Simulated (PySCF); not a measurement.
# SOGGA11-X/ANO-RCC-VDZ (sfX2C) run of SiF4 (silicon tetrafluoride)

Aim: the energy difference between two shapes of SiF4 (silicon tetrafluoride) at SOGGA11-X/ANO-RCC-VDZ (sfX2C), from 2 runs. 

The calculation is run with PySCF 2.14.0.

3 further runs of the same task are left out: 3 set aside as unsound or not needed.

## (1) The structure to begin with

SiF4: 5 atoms, total charge 0, spin state singlet. As SMILES, `F[Si](F)(F)F`. The coordinates come from a PBE0-D4/def2-TZVP relaxation.

Bond lengths: F1–Si2 1.562 Å, Si2–F3 1.562 Å, Si2–F4 1.562 Å, Si2–F5 1.562 Å. Angles: F1–Si2–F3 109.5°, F1–Si2–F4 109.5°, F1–Si2–F5 109.5°, F3–Si2–F4 109.5°, F3–Si2–F5 109.5°, F4–Si2–F5 109.5°.

## (2) The energy at SOGGA11-X/ANO-RCC-VDZ (sfX2C)

The input, input.py:

```python
from pyscf import gto, dft

mol = gto.M(
    atom='''
F      0.270609    -1.496531     2.529323
Si     0.000000     0.000000     0.000000
F     -1.978732     2.162640     0.343458
F     -0.901834    -1.828896    -2.133576
F      2.609957     1.162786    -0.739204
''',
    charge=0,
    verbose=4,
    spin=0,
    max_memory=1860,
    unit='bohr',
    basis='ano-rcc-vdz',
)

mf = dft.RKS(mol)
mf.xc = 'hyb_gga_x_sogga11_x,gga_c_sogga11_x'
mf = mf.x2c()
mf.kernel()

e_tot = mf.e_tot
print(f'total energy: {e_tot:.8f} hartree')
dip = mf.dip_moment()
pop, q = mf.mulliken_pop()
```

Launch:

```
$ OMP_NUM_THREADS=1 python input.py
```

Standard output:

```text
PySCF version 2.14.0

[INPUT] num. atoms = 5
[INPUT] num. electrons = 50
[INPUT] charge = 0
[INPUT] spin (= nelec alpha-beta = 2S) = 0
[INPUT] symmetry False subgroup None
[INPUT] Mole.unit = bohr
[INPUT] Symbol           X                Y                Z      unit          X                Y                Z       unit  Magmom
[INPUT]  1 F      0.143200115870  -0.791930100635   1.338460090656 AA    0.270609000000  -1.496531000000   2.529323000000 Bohr   0.0
[INPUT]  2 Si     0.000000000000   0.000000000000   0.000000000000 AA    0.000000000000   0.000000000000   0.000000000000 Bohr   0.0
[INPUT]  3 F     -1.047099880918   1.144419803424   0.181750146508 AA   -1.978732000000   2.162640000000   0.343458000000 Bohr   0.0
[INPUT]  4 F     -0.477230000833  -0.967810084343  -1.129039796966 AA   -0.901834000000  -1.828896000000  -2.133576000000 Bohr   0.0
[INPUT]  5 F      1.381129765881   0.615319852377  -0.391169911021 AA    2.609957000000   1.162786000000  -0.739204000000 Bohr   0.0

nuclear repulsion = 271.610959185363
number of shells = 10
number of NR pGTOs = 217
number of NR cGTOs = 49
basis = ano-rcc-vdz
ecp = {}

[... 52 lines left out ...]
converged SCF energy = -689.873362813069
total energy: -689.87336281 hartree
Dipole moment(X, Y, Z, Debye): -0.00001, -0.00003,  0.00003
[... 16 lines left out ...]
pop of  1 Si 2pz          2.00074
pop of  1 Si 3px          0.31152
pop of  1 Si 3py          0.31152
pop of  1 Si 3pz          0.31152
pop of  1 Si 4px          0.10001
pop of  1 Si 4py          0.10001
pop of  1 Si 4pz          0.10001
pop of  2 F 1s            1.99987
pop of  2 F 2s            1.97791
pop of  2 F 3s           -0.01379
pop of  2 F 2px           1.81830
pop of  2 F 2py           1.79140
pop of  2 F 2pz           1.95242
pop of  2 F 3px          -0.01165
pop of  2 F 3py          -0.01383
pop of  2 F 3pz          -0.00081
pop of  3 F 1s            1.99987
pop of  3 F 2s            1.97791
pop of  3 F 3s           -0.01379
pop of  3 F 2px           1.92786
pop of  3 F 2py           1.83845
pop of  3 F 2pz           1.79581
pop of  3 F 3px          -0.00279
pop of  3 F 3py          -0.01002
pop of  3 F 3pz          -0.01347
pop of  4 F 1s            1.99987
pop of  4 F 2s            1.97791
pop of  4 F 3s           -0.01379
pop of  4 F 2px           1.71600
pop of  4 F 2py           1.90884
pop of  4 F 2pz           1.93729
pop of  4 F 3px          -0.01993
pop of  4 F 3py          -0.00433
pop of  4 F 3pz          -0.00203
 ** Mulliken atomic charges  **
charge of    0F =     -0.49982
charge of    1Si =      1.99930
charge of    2F =     -0.49982
charge of    3F =     -0.49982
charge of    4F =     -0.49982
```

Run time: 14 s. Hardware: 1 thread of Intel Xeon at 2.50GHz (Skylake/Cascade Lake), shared host; peak memory 0.27 GiB.

## (3) The distorted shape, same level

The input, calc.py:

```python
from pyscf import gto, dft

system = gto.M(
    atom='''
F      0.322898    -1.446415     2.478812
Si    -0.096501    -0.021821    -0.007474
F     -1.929803     2.144512     0.287754
F     -0.863522    -1.799072    -2.117332
F      2.585434     1.152820    -0.697231
''',
    verbose=4,
    spin=0,
    max_memory=1860,
    charge=0,
    unit='bohr',
    basis='ano-rcc-vdz',
)

ks = dft.RKS(system)
ks.xc = 'hyb_gga_x_sogga11_x,gga_c_sogga11_x'
ks = ks.x2c()
ks.kernel()

e_tot = ks.e_tot
print('Final energy', e_tot)
dip = ks.dip_moment()
pop, q = ks.mulliken_pop()
```

Launch:

```
$ OMP_NUM_THREADS=1 python calc.py
```

Standard output:

```text
PySCF version 2.14.0

[INPUT] num. atoms = 5
[INPUT] num. electrons = 50
[INPUT] charge = 0
[INPUT] spin (= nelec alpha-beta = 2S) = 0
[INPUT] symmetry False subgroup None
[INPUT] Mole.unit = bohr
[INPUT] Symbol           X                Y                Z      unit          X                Y                Z       unit  Magmom
[INPUT]  1 F      0.170870263052  -0.765409855533   1.311730820555 AA    0.322898000000  -1.446415000000   2.478812000000 Bohr   0.0
[INPUT]  2 Si    -0.051066130031  -0.011547175919  -0.003955070474 AA   -0.096501000000  -0.021821000000  -0.007474000000 Bohr   0.0
[INPUT]  3 F     -1.021207769165   1.134826878944   0.152272859151 AA   -1.929803000000   2.144512000000   0.287754000000 Bohr   0.0
[INPUT]  4 F     -0.456956163528  -0.952027903204  -1.120443842352 AA   -0.863522000000  -1.799072000000  -2.117332000000 Bohr   0.0
[INPUT]  5 F      1.368152753138   0.610046072293  -0.368958755947 AA    2.585434000000   1.152820000000  -0.697231000000 Bohr   0.0

nuclear repulsion = 276.088895480195
number of shells = 10
number of NR pGTOs = 217
number of NR cGTOs = 49
basis = ano-rcc-vdz
ecp = {}

[... 54 lines left out ...]
converged SCF energy = -689.851641585852
Final energy -689.8516415858518
Dipole moment(X, Y, Z, Debye): -0.83192, -0.23223,  0.03415
[... 16 lines left out ...]
pop of  1 Si 2pz          2.00088
pop of  1 Si 3px          0.31916
pop of  1 Si 3py          0.30737
pop of  1 Si 3pz          0.30872
pop of  1 Si 4px          0.09906
pop of  1 Si 4py          0.10698
pop of  1 Si 4pz          0.10572
pop of  2 F 1s            1.99986
pop of  2 F 2s            1.97434
pop of  2 F 3s           -0.01593
pop of  2 F 2px           1.83567
pop of  2 F 2py           1.77751
pop of  2 F 2pz           1.94941
pop of  2 F 3px          -0.01231
pop of  2 F 3py          -0.01516
pop of  2 F 3pz          -0.00169
pop of  3 F 1s            1.99986
pop of  3 F 2s            1.97461
pop of  3 F 3s           -0.01570
pop of  3 F 2px           1.93341
pop of  3 F 2py           1.83990
pop of  3 F 2pz           1.78951
pop of  3 F 3px          -0.00354
pop of  3 F 3py          -0.01084
pop of  3 F 3pz          -0.01449
pop of  4 F 1s            1.99988
pop of  4 F 2s            1.97636
pop of  4 F 3s           -0.01344
pop of  4 F 2px           1.71584
pop of  4 F 2py           1.91492
pop of  4 F 2pz           1.94639
pop of  4 F 3px          -0.02078
pop of  4 F 3py          -0.00370
pop of  4 F 3pz          -0.00116
 ** Mulliken atomic charges  **
charge of    0F =     -0.49695
charge of    1Si =      1.99569
charge of    2F =     -0.49172
charge of    3F =     -0.49272
charge of    4F =     -0.51430
```

Wall time 13 s (1 thread of Intel Xeon at 2.50GHz (Skylake/Cascade Lake), shared host); peak memory 0.27 GiB.

## (4) Results

Level: SOGGA11-X/ANO-RCC-VDZ (sfX2C).

```
                              quantity          value
             first shape: total energy  -689.87336 Eh
            first shape: dipole moment         0.00 D
              first shape: HOMO energy      -15.00 eV
              first shape: LUMO energy       -0.61 eV
            first shape: HOMO–LUMO gap       14.39 eV
         distorted shape: total energy  -689.85164 Eh
        distorted shape: dipole moment         0.86 D
          distorted shape: HOMO energy      -14.69 eV
          distorted shape: LUMO energy       -0.35 eV
        distorted shape: HOMO–LUMO gap       14.34 eV
energy change with the atoms displaced       0.591 eV
```

What this shows: With the atoms displaced the energy rises by 0.59 eV (13.6 kcal/mol). The first shape isn't relaxed at this level, so the change isn't measured from a minimum. Mulliken charges (first shape) run from -0.50 on F1 to +2.00 on Si2; they depend strongly on the basis. Mulliken charges (distorted shape) run from -0.51 on F5 to +2.00 on Si2.
